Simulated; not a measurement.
# Al2BiBr: a trial structure relaxed, part 2 of 2

Aim: relax a trial structure of Al2BiBr and see where it ends.

DFT PBE, scalar-relativistic, plane waves, PAW. The steps go on from the part before.

### Step 4. Final relaxation

The end of the coarse run is made exact in the group found at a tolerance of 0.06 Å and reduced to its primitive cell.

Contents of input.yaml:

```yaml
crystal:
  lattice:
    - [4.2528566895, 0.0, 0.0]
    - [0.0, 4.2528566895, 0.0]
    - [0.0, 0.0, 6.0662469073]
  atoms:
    - { symbol: Al, position: [0.5, 0.5, 0.5] }
    - { symbol: Al, position: [0.0, 0.0, 0.5] }
    - { symbol: Bi, position: [0.5, 0.5, 0.0] }
    - { symbol: Br, position: [0.0, 0.0, 0.0] }
basis:
  ecutwfc: 420
kpoints:
  mp_grid: { grid: [12, 12, 8] }
hamiltonian:
  xc: pbe
scf:
  occupations: { method: gaussian, width: 0.1 }
output:
  forces: true
  stress: true
  eigenvalues: true
relax:
  adjacent_minimum: "off"
  f_tol: 0.01
  max_steps: 80
  cell: { stress_tol: 0.05 }
```

Run with:

```bash
dft run input.yaml --threads 1 --pin off --max-ram 2560MiB --backend cpu --events-out ev --progress --plain --runs-dir out
```

Standard output:

```text
Warning: RAYON_NUM_THREADS=1 ignored (pool sized by the plan → 1); use --threads N
Engine: dft, x86_64-unknown-linux-gnu
Pseudopotentials: kind: paw
Pseudopotential: Al, paw, valence charge 3, recommended cutoff 420 eV (normal), Al.paw
Pseudopotential: Bi, paw, valence charge 15, recommended cutoff 420 eV (normal), Bi.paw
Pseudopotential: Br, paw, valence charge 7, recommended cutoff 420 eV (normal), Br.paw
Functional definition: PBE
  parameter kappa = 0.804
  parameter beta = 0.06672455060314922
  exchange = pbe_x(kappa = kappa, mu = beta*pi^2/3)
  correlation = pbe_c(beta = beta)
Crystal: 4 atoms, lattice volume = 109.719 Å³
Basis set: ecut = 420 eV, 2165 PW (Γ), exchange–correlation on 60×60×90 points (8 copies of the dense FFT grid, shifted against one another)
Bands: 18, of which v1, the nominal top of the filled ones, is band 14 counted from 1 (13 counted from 0)
Symmetry: 16 space group operations
Space group: P4/mmm (ITA 123), of the structure as read, at distance tolerance 4.8e-5 Å
k-points: 140 of 1152
Non-local potential: Al, projectors of the file, l = 0: 2, l = 1: 2, l = 2: 1
Non-local potential: Bi, projectors of the file, l = 0: 2, l = 1: 2, l = 2: 2, l = 3: 2
Non-local potential: Br, projectors of the file, l = 0: 2, l = 1: 2, l = 2: 2
PAW form: soft (Blöchl's): semilocal exchange-correlation on the pseudo side does not see the compensation charge
PAW one-centre angular grid: Al, 110 points (default); XC on 64 Gauss nodes
PAW one-centre angular grid: Bi, 590 points (default); XC on 64 Gauss nodes
PAW one-centre angular grid: Br, 110 points (default); XC on 64 Gauss nodes
Initial density: superposition of atomic densities (neutral atoms: chi_scale 0, normalization atom), corrected by the library's trained network
Initial wavefunctions: pseudopotential atomic-orbital guess
Functional: x = pbe(κ = 0.804, μ = 0.2195149727645171), c = pbe(β = 0.06672455060314922)
SCF iter   1: F=—  HF=-16253.490285 eV  |F-HF|=—  |Δ(HF+E_count)|=         —  Δρ=1.70e-3  dr2=4.66e-3  ethr=1.77e-3  ⟨swp⟩=6.6  Hψ=14077  notcnv=0
preconditioner: auto → Kerker (q_TF=auto, 2.173 Å⁻¹)  [metal: Δε(μ)=0.017 eV  Ē_g=6.381 eV  σ=0.100 eV  W_gap=0.10  n_scr=20 (ndim 8)  ℏωp=14.2 eV  f_vac=0.000  D(μ)=2.26/eV (n_scr^D=14)]
SCF iter   2: F=—  HF=-16253.488597 eV  |F-HF|=—  |Δ(HF+E_count)|=   1.69e-3  Δρ=1.03e-3  dr2=1.85e-3  ethr=1.66e-5  ⟨swp⟩=2.3  Hψ=5552  notcnv=0
SCF iter   3: F=—  HF=-16253.488424 eV  |F-HF|=—  |Δ(HF+E_count)|=   1.73e-4  Δρ=3.73e-4  dr2=1.84e-4  ethr=6.61e-6  ⟨swp⟩=2.2  Hψ=3800  notcnv=0
SCF iter   4: F=—  HF=-16253.488381 eV  |F-HF|=—  |Δ(HF+E_count)|=   4.29e-5  Δρ=1.52e-4  dr2=2.54e-5  ethr=6.57e-7  ⟨swp⟩=2.4  Hψ=4340  notcnv=0
SCF iter   5: F=—  HF=-16253.488438 eV  |F-HF|=—  |Δ(HF+E_count)|=   5.70e-5  Δρ=4.50e-5  dr2=1.92e-6  ethr=9.08e-8  ⟨swp⟩=2.0  Hψ=4441  notcnv=0
SCF iter   6: F=—  HF=-16253.488438 eV  |F-HF|=—  |Δ(HF+E_count)|=   5.82e-7  Δρ=1.21e-5  dr2=1.46e-7  ethr=6.87e-9  ⟨swp⟩=2.0  Hψ=4192  notcnv=0
SCF iter   7: F=-16253.488438 eV  HF=-16253.488438 eV  |F-HF|=1.64e-11  |Δ(HF+E_count)|=   2.83e-8  Δρ=1.11e-6  dr2=1.72e-9  ethr=3.57e-10  ⟨swp⟩=6.1  Hψ=11742  notcnv=0
SCF 1 converged in 7 iterations: F = -16253.488438 eV  dr2 = 1.72e-9
relax step   1: F+E_penalty+E_count = -16253.48843753 eV  Δ(F+E_penalty+E_count) = +0.000e0 eV  max|allowed force component| = 7.396e-31 eV/Å  Δτ_max = 0.0000 Å  P = -0.003 GPa  Ω = 109.719 Å³  (7 SCF iters, dr2 threshold 1.00e-7 eV, accepted)
Crystal: 4 atoms, lattice volume = 109.673 Å³
Basis set: ecut = 420 eV, 2157 PW (Γ), exchange–correlation on 60×60×90 points (8 copies of the dense FFT grid, shifted against one another)
Initial density: handed on by an earlier stage of this run
Initial wavefunctions: those handed on with the density
iter 1 solved again at ethr=2.36e-6 eV; its pass at ethr=3.10e-3 eV (dr2=6.61e-4 eV) is discarded
SCF iter   1: F=—  HF=-16253.493203 eV  |F-HF|=—  |Δ(HF+E_count)|=         —  Δρ=4.12e-4  dr2=6.39e-4  ethr=2.36e-6  ⟨swp⟩=2.4  Hψ=17833  notcnv=0
preconditioner: auto → Kerker (q_TF=auto, 2.173 Å⁻¹)  [metal: Δε(μ)=0.017 eV  Ē_g=6.381 eV  σ=0.100 eV  W_gap=0.10  n_scr=20 (ndim 8)  ℏωp=14.2 eV  f_vac=0.000  D(μ)=2.22/eV (n_scr^D=14)]
SCF iter   2: F=—  HF=-16253.493118 eV  |F-HF|=—  |Δ(HF+E_count)|=   8.54e-5  Δρ=2.43e-4  dr2=2.20e-4  ethr=2.28e-6  ⟨swp⟩=1.0  Hψ=2521  notcnv=0
SCF iter   3: F=—  HF=-16253.493139 eV  |F-HF|=—  |Δ(HF+E_count)|=   2.14e-5  Δρ=4.40e-5  dr2=3.41e-6  ethr=7.85e-7  ⟨swp⟩=2.0  Hψ=2954  notcnv=0
SCF iter   4: F=-16253.493140 eV  HF=-16253.493140 eV  |F-HF|=6.90e-8  |Δ(HF+E_count)|=   6.85e-7  Δρ=1.22e-5  dr2=1.81e-7  ethr=1.43e-9  ⟨swp⟩=7.8  Hψ=14207  notcnv=0
SCF 2 converged in 4 iterations: F = -16253.493140 eV  dr2 = 1.81e-7
relax step   2: F+E_penalty+E_count = -16253.49313981 eV  Δ(F+E_penalty+E_count) = -4.702e-3 eV  max|allowed force component| = 8.512e-29 eV/Å  Δτ_max = 0.0000 Å  P = -0.058 GPa  Ω = 109.673 Å³  energy of the carried Pulay correction = +3.370e-6 eV  (4 SCF iters, dr2 threshold 4.00e-7 eV, accepted)
Crystal: 4 atoms, lattice volume = 109.107 Å³
Basis set: ecut = 420 eV, 2123 PW (Γ), exchange–correlation on 60×60×90 points (8 copies of the dense FFT grid, shifted against one another)
iter 1 solved again at ethr=1.27e-6 eV; its pass at ethr=3.10e-3 eV (dr2=3.56e-4 eV) is discarded
SCF iter   1: F=—  HF=-16253.494128 eV  |F-HF|=—  |Δ(HF+E_count)|=         —  Δρ=3.39e-4  dr2=2.81e-4  ethr=1.27e-6  ⟨swp⟩=3.0  Hψ=17575  notcnv=0
preconditioner: auto → Kerker (q_TF=auto, 2.175 Å⁻¹)  [metal: Δε(μ)=0.023 eV  Ē_g=6.396 eV  σ=0.100 eV  W_gap=0.13  n_scr=20 (ndim 8)  ℏωp=14.2 eV  f_vac=0.000  D(μ)=2.29/eV (n_scr^D=14)]
SCF iter   2: F=—  HF=-16253.494146 eV  |F-HF|=—  |Δ(HF+E_count)|=   1.80e-5  Δρ=1.92e-4  dr2=9.05e-5  ethr=1.00e-6  ⟨swp⟩=1.1  Hψ=2532  notcnv=0
SCF iter   3: F=—  HF=-16253.494124 eV  |F-HF|=—  |Δ(HF+E_count)|=   2.19e-5  Δρ=4.24e-5  dr2=4.24e-6  ethr=3.23e-7  ⟨swp⟩=2.1  Hψ=3351  notcnv=0
SCF iter   4: F=-16253.494123 eV  HF=-16253.494123 eV  |F-HF|=2.71e-8  |Δ(HF+E_count)|=   4.46e-7  Δρ=1.04e-5  dr2=1.40e-7  ethr=1.33e-9  ⟨swp⟩=5.7  Hψ=14258  notcnv=0
SCF 3 converged in 4 iterations: F = -16253.494123 eV  dr2 = 1.40e-7
relax step   3: F+E_penalty+E_count = -16253.49412321 eV  Δ(F+E_penalty+E_count) = -9.834e-4 eV  max|allowed force component| = 4.704e-29 eV/Å  Δτ_max = 0.0000 Å  P = +0.098 GPa  Ω = 109.107 Å³  energy of the carried Pulay correction = +9.289e-5 eV  (4 SCF iters, dr2 threshold 3.74e-7 eV, accepted)
Crystal: 4 atoms, lattice volume = 109.437 Å³
Basis set: ecut = 420 eV, 2147 PW (Γ), exchange–correlation on 60×60×90 points (8 copies of the dense FFT grid, shifted against one another)
iter 1 solved again at ethr=5.67e-7 eV; its pass at ethr=3.10e-3 eV (dr2=1.59e-4 eV) is discarded
SCF iter   1: F=—  HF=-16253.494147 eV  |F-HF|=—  |Δ(HF+E_count)|=         —  Δρ=1.72e-4  dr2=1.85e-4  ethr=5.67e-7  ⟨swp⟩=2.1  Hψ=15583  notcnv=0
preconditioner: auto → Kerker (q_TF=auto, 2.174 Å⁻¹)  [metal: Δε(μ)=0.014 eV  Ē_g=6.388 eV  σ=0.100 eV  W_gap=0.08  n_scr=20 (ndim 8)  ℏωp=14.2 eV  f_vac=0.000  D(μ)=2.25/eV (n_scr^D=14)]
SCF iter   2: F=—  HF=-16253.494121 eV  |F-HF|=—  |Δ(HF+E_count)|=   2.63e-5  Δρ=9.24e-5  dr2=5.63e-5  ethr=5.67e-7  ⟨swp⟩=1.0  Hψ=2521  notcnv=0
SCF iter   3: F=—  HF=-16253.494178 eV  |F-HF|=—  |Δ(HF+E_count)|=   5.73e-5  Δρ=2.88e-5  dr2=3.03e-6  ethr=2.01e-7  ⟨swp⟩=1.6  Hψ=2820  notcnv=0
SCF iter   4: F=—  HF=-16253.494170 eV  |F-HF|=—  |Δ(HF+E_count)|=   7.79e-6  Δρ=1.04e-5  dr2=1.69e-7  ethr=1.08e-8  ⟨swp⟩=2.2  Hψ=3654  notcnv=0
SCF iter   5: F=-16253.494170 eV  HF=-16253.494170 eV  |F-HF|=1.58e-9  |Δ(HF+E_count)|=   6.22e-9  Δρ=2.98e-6  dr2=1.39e-8  ethr=1.68e-10  ⟨swp⟩=5.7  Hψ=11902  notcnv=0
SCF 4 converged in 5 iterations: F = -16253.494170 eV  dr2 = 1.39e-8
relax step   4: F+E_penalty+E_count = -16253.49417029 eV  Δ(F+E_penalty+E_count) = -4.708e-5 eV  max|allowed force component| = 9.543e-29 eV/Å  Δτ_max = 0.0000 Å  P = -0.016 GPa  Ω = 109.437 Å³  energy of the carried Pulay correction = +3.910e-5 eV  (5 SCF iters, dr2 threshold 4.72e-8 eV, accepted)
Basis set: ecut = 420 eV, 2147 PW (Γ), exchange–correlation on 60×60×80 points (8 copies of the dense FFT grid, shifted against one another)
Initial wavefunctions: pseudopotential atomic-orbital guess (no wavefunctions were taken with the density)
iter 1 solved again at ethr=2.81e-7 eV; its pass at ethr=3.10e-3 eV (dr2=7.87e-5 eV) is discarded
SCF iter   1: F=—  HF=-16253.494031 eV  |F-HF|=—  |Δ(HF+E_count)|=         —  Δρ=3.74e-5  dr2=6.66e-8  ethr=2.81e-7  ⟨swp⟩=3.9  Hψ=22554  notcnv=0
eigensolver tolerance schedule: the retry pair's looser diagonalisation over-reported the residual by 1181.94 of it (diagonalisation noise at 0.12 of the residual, at the tolerance the schedule requests for it); recorded, not acted on — ethr = c·dr2/N_el stays at c = 1.0e-1
preconditioner: auto → Kerker (q_TF=auto, 2.174 Å⁻¹)  [metal: Δε(μ)=0.018 eV  Ē_g=6.386 eV  σ=0.100 eV  W_gap=0.10  n_scr=20 (ndim 8)  ℏωp=14.2 eV  f_vac=0.000  D(μ)=2.27/eV (n_scr^D=14)]
SCF iter   2: F=—  HF=-16253.494132 eV  |F-HF|=—  |Δ(HF+E_count)|=   1.01e-4  Δρ=1.91e-5  dr2=1.77e-8  ethr=2.38e-10  ⟨swp⟩=3.0  Hψ=5325  notcnv=0
SCF iter   3: F=—  HF=-16253.494136 eV  |F-HF|=—  |Δ(HF+E_count)|=   4.44e-6  Δρ=1.59e-6  dr2=9.24e-10  ethr=6.34e-11  ⟨swp⟩=2.0  Hψ=3623  notcnv=0
SCF iter   4: F=—  HF=-16253.494136 eV  |F-HF|=—  |Δ(HF+E_count)|=   1.97e-8  Δρ=5.13e-7  dr2=1.92e-10  ethr=3.30e-12  ⟨swp⟩=2.4  Hψ=3837  notcnv=0
SCF iter   5: F=-16253.494136 eV  HF=-16253.494136 eV  |F-HF|=1.27e-11  |Δ(HF+E_count)|=   1.72e-9  Δρ=7.63e-8  dr2=1.45e-11  ethr=1.00e-12  ⟨swp⟩=6.3  Hψ=12200  notcnv=0
SCF 5 converged in 5 iterations: F = -16253.494136 eV  dr2 = 1.45e-11
relax step   5: F+E_penalty+E_count = -16253.49413637 eV  Δ(F+E_penalty+E_count) = +3.392e-5 eV  max|allowed force component| = 3.824e-29 eV/Å  Δτ_max = 0.0000 Å  P = -0.016 GPa  Ω = 109.437 Å³  stress off target by 2.15e-2 GPa  SCF on the basis re-selected at this cell (its energy is not comparable with the rows above)  (5 SCF iters)
basis re-selected at this cell: Δ(F+E_penalty+E_count) = +3.392e-5 eV, ΔP = -0.000 GPa vs the last step (what re-selecting the basis moved, of the pressure what is left beyond the Pulay correction that the steps carried, after the strain that the cell walked since its last selection, with what the two solves' SCF thresholds leave and, on support functions, any second-order correction that the steps lacked; it is no measure of the basis error at this ecutwfc). The dense FFT grid was sized anew with the basis: this SCF ran on 30×30×40 points, the steps before it on 30×30×45, so part of this shift can come from that change (see relax.cell in the input reference). This SCF's stress stands 2.15e-2 GPa from its target on what of the cell is left free (relax.cell.stress_tol is 5.00e-2 GPa) and its largest allowed force component is 3.82e-29 eV/Å (relax.f_tol is 1.00e-2 eV/Å): within both
SCF converged after 5 iterations
Free energy (F): -16253.494136 eV
Harris-Foulkes:  -16253.494136 eV  (|F-HF|=1.27e-11)
Internal energy: -16253.482762 eV  (E = F + TS)
E sigma→0 (E₀):  -16253.488449 eV
Entropy (-TS):   -0.011374 eV (-2.844 meV/atom)
Fermi energy:    6.773039 eV
--- Per-component energies (eV) ---
  E_band       = -147.908534
  E_kinetic    = 473.159845
  E_local      = -2268.402543  (includes V_loc(G=0)·N_el)
  E_nonlocal   = 652.321511
  E_hartree    = 799.743185
  E_xc         = -490.593856
  E_vxc        = -299.687168  (∫ρ·V_xc dr)
  E_paw        = -13844.212708  (= ΣΔE_a)
  E_vpaw       = -304.786097  (= ΣTr[D̂ρ^β])
  E_aug_tail   = -0.000433  (compensation charges beyond the density's cutoff)
  E_ewald      = -1575.497762
  E_smearing   = -0.011374  (= −TS)
  E_closure    = -0.000000  (closes the sum)
  Σ components = -16253.494136   (vs F -16253.494136, Δ=0.00e0)
--- Forces (eV/Å), atoms counted from 1 ---
  atom   1  Al     0.00000000    -0.00000000     0.00000000
  atom   2  Al     0.00000000    -0.00000000     0.00000000
  atom   3  Bi    -0.00000000    -0.00000000    -0.00000000
  atom   4  Br    -0.00000000    -0.00000000    -0.00000000
  max |Σ_I F_I| component: 5.16e-29 eV/Å
--- Stress (GPa, compression-positive) ---
       -0.021537      -0.000000      -0.000000
       -0.000000      -0.021537      -0.000000
       -0.000000      -0.000000      -0.005060
  P = ⅓ Tr σ = -0.0160 GPa (-0.160 kbar)
--- Band table (eV; the first three rows and the last of 140) ---
  k-point 0: bands = ["-16.3868", "-16.3823", "-16.2666", "-16.2592", "-16.2592", "-10.1373", "-3.7696", "0.4969", "0.8800", "1.5568", "1.5568", "4.9405", "7.2767", "7.2767", "7.3895", "9.2568", "9.5545", "9.5545"]
  k-point 1: bands = ["-16.3868", "-16.3823", "-16.2665", "-16.2592", "-16.2592", "-10.1356", "-3.7560", "-0.0205", "1.4892", "1.5620", "1.5620", "4.8496", "7.2498", "7.2498", "7.6817", "9.3155", "9.4593", "9.4593"]
  k-point 2: bands = ["-16.3868", "-16.3823", "-16.2661", "-16.2592", "-16.2592", "-10.1314", "-3.7213", "-0.5434", "1.5745", "1.5745", "2.2256", "4.7909", "7.1829", "7.1829", "8.2402", "9.2874", "9.2874", "9.3226"]
  k-point 139: bands = ["-16.4191", "-16.3597", "-16.2635", "-16.2635", "-16.2454", "-9.6650", "-3.9578", "0.2844", "0.2844", "1.0071", "2.1669", "4.5212", "4.5212", "5.3608", "8.8454", "8.8701", "9.2352", "9.2352"]
--- Relaxed structure (4 steps of the walk, 4 accepted, 1 SCFs on fresh bases) ---
  F+E_penalty+E_count = -16253.49413637 eV   max|allowed force component| = 3.824e-29 eV/Å   (the final SCF, on the basis selected at the relaxed cell)
  cell:  # Å, volume = 109.4373 Å³
    - [4.278656199602693, -6.4159155937138e-35, 0.0]
    - [-6.4159155937138e-35, 4.278656199602693, 0.0]
    - [0.0, 0.0, 5.977926376365524]
  atoms:
    - { symbol: Al, position: [0.5, 0.5, 0.5000000000000001] }
    - { symbol: Al, position: [1.7689671659608929e-37, -1.7689671659608929e-37, 0.5000000000000001] }
    - { symbol: Bi, position: [0.5, 0.5, 0.0] }
    - { symbol: Br, position: [-6.014488364267036e-36, 7.0758686638435715e-37, 0.0] }
```

Run time: 39 s. Hardware: 1 thread of Intel Xeon 6975P-C (Granite Rapids), shared host; peak memory 0.61 GiB.

The steps of the relaxation:

| step | energy from step 1 (eV/cell) | largest force component (eV/Å) | pressure (GPa) | volume (Å³) |
| --- | --- | --- | --- | --- |
| 1 | 0.0000 | 0.0000 | 0.00 | 109.72 |
| 2 | -0.0047 | 0.0000 | -0.06 | 109.67 |
| 3 | -0.0057 | 0.0000 | 0.10 | 109.11 |
| 4 | -0.0057 | 0.0000 | -0.02 | 109.44 |
| 5 | -0.0057 | 0.0000 | -0.02 | 109.44 |

Step 1 is the start. Step 5 repeats the geometry before it on a plane-wave basis chosen anew for that cell, so its energy need not be comparable with the rows above.

|  | before | after | change |
| --- | --- | --- | --- |
| a (Å) | 4.253 | 4.279 | +0.6 % |
| b (Å) | 4.253 | 4.279 | +0.6 % |
| c (Å) | 6.066 | 5.978 | -1.5 % |
| volume (Å³/atom) | 27.43 | 27.36 | -0.3 % |
| shortest distance (Å) | 3.007 | 2.989 | -0.6 % |
| space group (0.01 Å) | P4/mmm | P4/mmm | same |

Forces and stress were held to the start's 16 operations: a distortion of lower symmetry was not tested.

### Step 5. Changed: xc r2scan, dr2_threshold 1.0e-08, n_extra_bands 16, ecutwfc left out

Contents of input.yaml:

```yaml
crystal:
  lattice:
    - [4.2786561996, 0.0, 0.0]
    - [0.0, 4.2786561996, 0.0]
    - [0.0, 0.0, 5.9779263764]
  atoms:
    - { symbol: Al, position: [0.5, 0.5, 0.5] }
    - { symbol: Al, position: [0.0, 0.0, 0.5] }
    - { symbol: Bi, position: [0.5, 0.5, 0.0] }
    - { symbol: Br, position: [0.0, 0.0, 0.0] }
kpoints:
  mp_grid: { grid: [12, 12, 8] }
hamiltonian:
  xc: r2scan
scf:
  occupations: { method: gaussian, width: 0.1 }
  convergence: { dr2_threshold: 1.0e-08 }
  n_extra_bands: 16
output:
  forces: true
  eigenvalues: true
  stress: true
```

Run with:

```bash
dft run input.yaml --threads 1 --pin off --max-ram 2560MiB --backend cpu --events-out ev --progress --plain --runs-dir out
```

Standard output, cut to the lines that bear on the results:

```text
Warning: output.stress: scf.convergence.dr2_threshold = 1e-8 eV is looser than the 4e-10 eV advised for a printed stress (1e-10 eV for each atom of the cell: 4). What an SCF threshold leaves in a stress goes as its square root, and in the free energy as the threshold itself, and one [...]
Warning: RAYON_NUM_THREADS=1 ignored (pool sized by the plan → 1); use --threads N
scf.n_extra_bands = 16 over 14 filled bands (N_el = 28.0): the run solves 30 bands
[...]
[... 1 set-up line as earlier in the session ...]
Pseudopotential: Al, paw, valence charge 3, recommended cutoff 500 eV (meta_gga), Al.paw
Pseudopotential: Bi, paw, valence charge 15, recommended cutoff 500 eV (meta_gga), Bi.paw
Pseudopotential: Br, paw, valence charge 7, recommended cutoff 500 eV (meta_gga), Br.paw
Functional definition: r2SCAN
[...]
Crystal: 4 atoms, lattice volume = 109.437 Å³
Basis set: ecut = 500 eV, 2757 PW (Γ), exchange–correlation on 128×128×180 points (64 copies of the dense FFT grid, shifted against one another)
[...]
[... 2 set-up lines as earlier in the session ...]
k-points: 140 of 1152
[...]
SCF iter   1: F=—  HF=-16283.263204 eV  |F-HF|=—  |Δ(HF+E_count)|=         —  Δρ=3.68e-3  dr2=3.29e-2  dr2_τ=3.19e-3  ethr=1.77e-3  ⟨swp⟩=6.8  Hψ=24257  notcnv=0  defer=520
[...]
SCF iter   8: F=-16283.279456 eV  HF=-16283.279456 eV  |F-HF|=5.09e-11  |Δ(HF+E_count)|=   7.09e-9  Δρ=7.05e-7  dr2=9.65e-10  dr2_τ=8.21e-12  ethr=3.57e-11  ⟨swp⟩=12.5  Hψ=26779  notcnv=0
[...]
SCF converged after 8 iterations
Free energy (F): -16283.279456 eV
[...]
E sigma→0 (E₀):  -16283.273550 eV
Entropy (-TS):   -0.011811 eV (-2.953 meV/atom)
Fermi energy:    6.751412 eV
[...]
--- Forces (eV/Å), atoms counted from 1 ---
  atom   1  Al     0.00000000    -0.00000000     0.00000000
  atom   2  Al     0.00000000     0.00000000     0.00000000
  atom   3  Bi     0.00000000     0.00000000     0.00000000
  atom   4  Br    -0.00000000    -0.00000000     0.00000000
[...]
--- Stress (GPa, compression-positive) ---
       -0.583636       0.000000       0.000000
        0.000000      -0.583636       0.000000
        0.000000       0.000000      -0.732825
  P = ⅓ Tr σ = -0.6334 GPa (-6.334 kbar)
--- Band table (eV; the first three rows and the last of 140) ---
[...]
```

Wall time 21 s (1 thread of Intel Xeon 6975P-C (Granite Rapids), shared host); peak memory 0.89 GiB.

| run | ending | energy change | pressure (GPa) | gap (eV) | force (eV/Å) | cycles | time |
| --- | --- | --- | --- | --- | --- | --- | --- |
| step 4 | converged | - | 0.0 | 0.00 | 0.00 | - | 39 s |
| variant | converged | not comparable | -0.6 | 0.00 | 0.00 | 8 | 21 s |

After a change of functional the difference of the totals has no physical meaning; the pressure goes from 0.0 to -0.6 GPa. The cutoff changed too.

### Step 6. Results

What follows sums up all 2 parts. Changes of volume or cell count from the first structure of part 1.

```
                              quantity                                                                      value
symmetry at the end (tolerance 0.05 Å)                                               space group P4/mmm (No. 123)
                     conventional cell  a = 4.279 Å, b = 4.279 Å, c = 5.978 Å, α = 90.00°, β = 90.00°, γ = 90.00°
                                volume                                                              27.36 Å³/atom
              energy over the elements                                                              +0.31 eV/atom
                       gap on the mesh                                                               none (metal)
```

In words: The space group P4/mmm (No. 123) is kept, and the volume per atom grows by 5.7 % from the first guess. The formation energy is positive, so the separate elements lie lower. No finished test with a distortion of lower symmetry is shown, so the end may be a saddle point. Spin-orbit coupling is left out for Bi.
